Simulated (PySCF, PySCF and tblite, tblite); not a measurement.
# methyl 3,3-dimethylacrylate (C₆H₁₀O₂): a path driven as rotation about a bond, and NMR exchange, part 2 of 2

PySCF and tblite. Atoms count from 0.

## (8) Shieldings, end: PBE0/pcSseg-1

The job: settings as JSON, then the geometry in Å.

```
{"job": {"kind": "nmr", "xc": "PBE0", "basis": "pcSseg-1", "pop": false}, "charge": 0, "multiplicity": 1}
C      2.889100    -0.095766     0.970540
O      2.531152    -0.101617    -0.393006
C      1.243095    -0.121007    -0.815191
O      1.056596    -0.046760    -2.006391
C      0.180620    -0.238194     0.189883
C     -1.115282     0.015418    -0.043297
C     -1.658673     0.464722    -1.355798
C     -2.129042    -0.142386     1.044759
H      2.660686    -1.051618     1.451528
H      2.402375     0.718586     1.514080
H      3.967586     0.058098     0.985548
H      0.472337    -0.565071     1.176881
H     -0.921688     1.032259    -1.916445
H     -2.564546     1.051208    -1.218577
H     -1.904565    -0.410124    -1.957689
H     -2.940825    -0.782635     0.702544
H     -2.560139     0.827898     1.291105
H     -1.696110    -0.570199     1.945346
```

Log:

```text
coarse grid: 14888 points
cycle   1  E = -384.3661875678  dE =  1.172e+00  |g| = 9.303e-01  |ddm| = 3.730e+00
cycle   2  E = -383.9604080668  dE =  4.058e-01  |g| = 1.722e+00  |ddm| = 2.298e+00
cycle   3  E = -384.5168465530  dE = -5.564e-01  |g| = 3.092e-01  |ddm| = 1.761e+00
cycle   4  E = -384.5349391995  dE = -1.809e-02  |g| = 9.059e-02  |ddm| = 2.935e-01
cycle   5  E = -384.5360799306  dE = -1.141e-03  |g| = 3.388e-02  |ddm| = 7.806e-02
cycle   6  E = -384.5363310570  dE = -2.511e-04  |g| = 5.141e-03  |ddm| = 3.387e-02
cycle   7  E = -384.5363360581  dE = -5.001e-06  |g| = 1.469e-03  |ddm| = 4.991e-03
final grid: 143384 points
cycle   8  E = -384.6053804688  dE = -3.251e-05  |g| = 1.453e-02  |ddm| = 3.927e-02
cycle   9  E = -384.6053134451  dE =  6.702e-05  |g| = 2.374e-02  |ddm| = 2.884e-02
cycle  10  E = -384.6054207600  dE = -1.073e-04  |g| = 3.223e-03  |ddm| = 1.956e-02
cycle  11  E = -384.6054226582  dE = -1.898e-06  |g| = 5.832e-04  |ddm| = 2.456e-03
cycle  12  E = -384.6054227177  dE = -5.942e-08  |g| = 1.642e-04  |ddm| = 6.074e-04
cycle  13  E = -384.6054227231  dE = -5.402e-09  |g| = 3.356e-05  |ddm| = 1.496e-04
cycle  14  E = -384.6054227233  dE = -2.018e-10  |g| = 1.607e-05  |ddm| = 4.235e-05
converged SCF energy = -384.6054227233

GIAO shielding tensors (ppm)
atom      isotropic    diamagn.    paramagn.     s11        s22        s33       span
  0 C      131.541     246.068    -114.527    108.001    109.501    177.121     69.120
  1 O      155.643     396.296    -240.654    -43.849    234.580    276.197    320.046
  2 C       15.758     249.146    -233.387    -74.787     53.498     68.564    143.351
  3 O     -122.294     404.991    -527.285   -419.806   -234.321    287.246    707.051
  4 C       73.166     263.525    -190.359    -25.504     99.623    145.379    170.883
  5 C       13.459     261.886    -248.427   -105.398    -18.801    164.576    269.973
  6 C      162.602     247.059     -84.457    145.204    161.798    180.804     35.600
  7 C      155.923     248.559     -92.636    136.283    145.818    185.667     49.384
  8 H       27.830      29.889      -2.059     24.579     25.955     32.956      8.376
  9 H       27.922      30.780      -2.858     24.677     26.563     32.527      7.850
 10 H       27.582      27.149       0.433     23.451     26.102     33.192      9.741
 11 H       25.889      37.637     -11.748     22.650     23.044     31.973      9.322
 12 H       28.065      30.924      -2.858     22.846     28.843     32.507      9.661
 13 H       30.256      29.562       0.695     25.976     29.773     35.020      9.043
 14 H       29.594      29.234       0.361     26.104     27.082     35.597      9.493
 15 H       29.566      29.167       0.399     25.888     28.263     34.548      8.660
 16 H       29.573      29.541       0.032     26.478     27.557     34.685      8.207
 17 H       29.816      31.389      -1.573     25.674     29.150     34.625      8.951
```

Run time: 27 s. Hardware: 1 thread of Arm Neoverse V1, shared host; peak memory 0.82 GiB.

Key values: HOMO -7.43 eV, LUMO -1.12 eV; dipole 4.57 D.

## (9) Barriers, rates and exchange

The job: settings as JSON, then the geometry in Å.

```
{"job": {"smiles": "COC(=O)C=C(C)C", "charge": 0, "mult": 1, "motion": "rotation", "what": "ester", "atoms": [2, 1], "drives": [{"terms": [["t", [3, 2, 1, 0], 0.5], ["t", [4, 2, 1, 0], 0.5]], "by": 180, "n": 12}], "study": "path", "level": {"kind": "nmr", "xc": "PBE0", "basis": "pcSseg-1"}, "fields": [90, 250, 900], "first": 4, "seed": 28, "kind": "path"}, "charge": 0, "multiplicity": 1}
C      3.445300    -0.084494     0.534743
O      2.113154    -0.389270     0.908888
C      1.147472     0.079322     0.089061
O      1.403011     0.721593    -0.903357
C     -0.165671    -0.315964     0.601890
C     -1.355913    -0.051650     0.049104
C     -1.546088     0.720821    -1.212311
C     -2.617433    -0.537365     0.690511
H      4.083581    -0.510017     1.304868
H      3.585547     0.997086     0.473145
H      3.676275    -0.521327    -0.439500
H     -0.108343    -0.882767     1.520476
H     -0.594005     0.984072    -1.658917
H     -2.104057     1.632932    -1.002024
H     -2.130840     0.135255    -1.920601
H     -3.130229    -1.228000     0.021689
H     -3.290232     0.299495     0.872644
H     -2.420288    -1.043405     1.631375
```

Log:

```text
stationary points (kcal/mol above the start)
  n  kind          group   xTB      DFT    lowest mode
  0  minimum      C1       0.00     0.00      29.6
  1  saddle       C1      13.31    13.47    -130.4
  2  minimum      C1       7.60     8.92       5.4

GFN2-xTB energies: T/K, barrier G, reaction G (kcal/mol), k forward, k back (1/s)
 150.00    13.11     7.64   2.49e-07    3.4e+04
 200.00    13.22     7.62      0.015   3.18e+06
 250.00    13.33     7.59       11.5   4.95e+07
 298.15    13.45     7.55        864   2.96e+08
 350.00    13.57     7.50   2.44e+04   1.18e+09
 400.00    13.70     7.44   2.74e+05    3.2e+09
 500.00    13.95     7.31   8.34e+06   1.31e+10

PBE0/pcSseg-1 + D3(BJ) energies: T/K, barrier G, reaction G (kcal/mol), k forward, k back (1/s)
 150.00    13.27     8.96   1.46e-07   1.68e+06
 200.00    13.38     8.94       0.01   5.91e+07
 250.00    13.49     8.91       8.34   5.13e+08
 298.15    13.61     8.87        660    2.1e+09
 350.00    13.73     8.82   1.94e+04   6.26e+09
 400.00    13.85     8.77   2.24e+05   1.38e+10
 500.00    14.11     8.64   7.11e+06   4.23e+10
```

Barriers by level (kcal/mol; entropies in cal/(mol K)). Zero-point and thermal terms come from xTB in every row. ΔG‡ leaves symmetry out; the rate counts one path; effective ΔG‡, where given, is the barrier that would give that rate by Eyring's equation alone:

```csv
level,ΔE‡,with zero-point,ΔH‡,ΔS‡,ΔG‡ (298 K),ΔE of reaction,k at 298 K (1/s),effective ΔG‡
GFN2-xTB,13.31,12.84,12.30,-3.8,13.45,7.60,8.6e+02,13.45
PBE0/pcSseg-1 + D3(BJ),13.47,13.00,12.46,-3.8,13.61,8.92,6.6e+02,13.61
```

Sites that the driver pairs across this motion, and where their lines would merge (no couplings; faster rotations or exchange between molecules can average them sooner):

```csv
nucleus,sites: shielding (ppm),proton frequency (MHz),spread (Hz),coalescence (K),lines at 298 K
¹⁷O,O3: -74.2; O3 (end): -122.3,900,5867,not given,–
¹⁷O,O1: 136.5; O1 (end): 155.6,900,2335,not given,–
¹³C,C4: 65.2; C4 (end): 73.2,900,1804,not given,–
¹³C,C6: 166.7; C6 (end): 162.6,900,918,not given,–
¹³C,C5: 17.5; C5 (end): 13.5,900,916,not given,–
¹³C,C2: 12.6; C2 (end): 15.8,900,707,not given,–
¹³C,C0: 133.9; C0 (end): 131.5,900,533,not given,–
¹³C,C7: 156.8; C7 (end): 155.9,900,191,not given,–
```

A dash: the driver gave no coalescence for this row (it judged the minor form too scarce).

Rows that set an atom against itself at the end compare its shielding in the two forms.

Lines of quadrupolar nuclei are broad, so their coalescence could hardly be seen.

## (10) Outcome

This closing draws on all 2 parts.

| quantity | value |
| --- | --- |
| barrier (PBE0/pcSseg-1 + D3(BJ)) | ΔE‡ 13.5, ΔG‡(298 K) 13.6 kcal/mol |
| barrier (GFN2-xTB) | ΔE‡ 13.3 kcal/mol |
| rate at 298 K | 6.6e+02 s⁻¹ |
| end of the path | 8.9 kcal/mol from the start |

The barrier is 13.5 kcal/mol at the DFT level (xTB: 13.3); with thermal terms and the count of paths the DFT value gives a rate of 6.6e+02 s⁻¹ at 298 K. An error of 1.4 kcal/mol changes that rate tenfold.
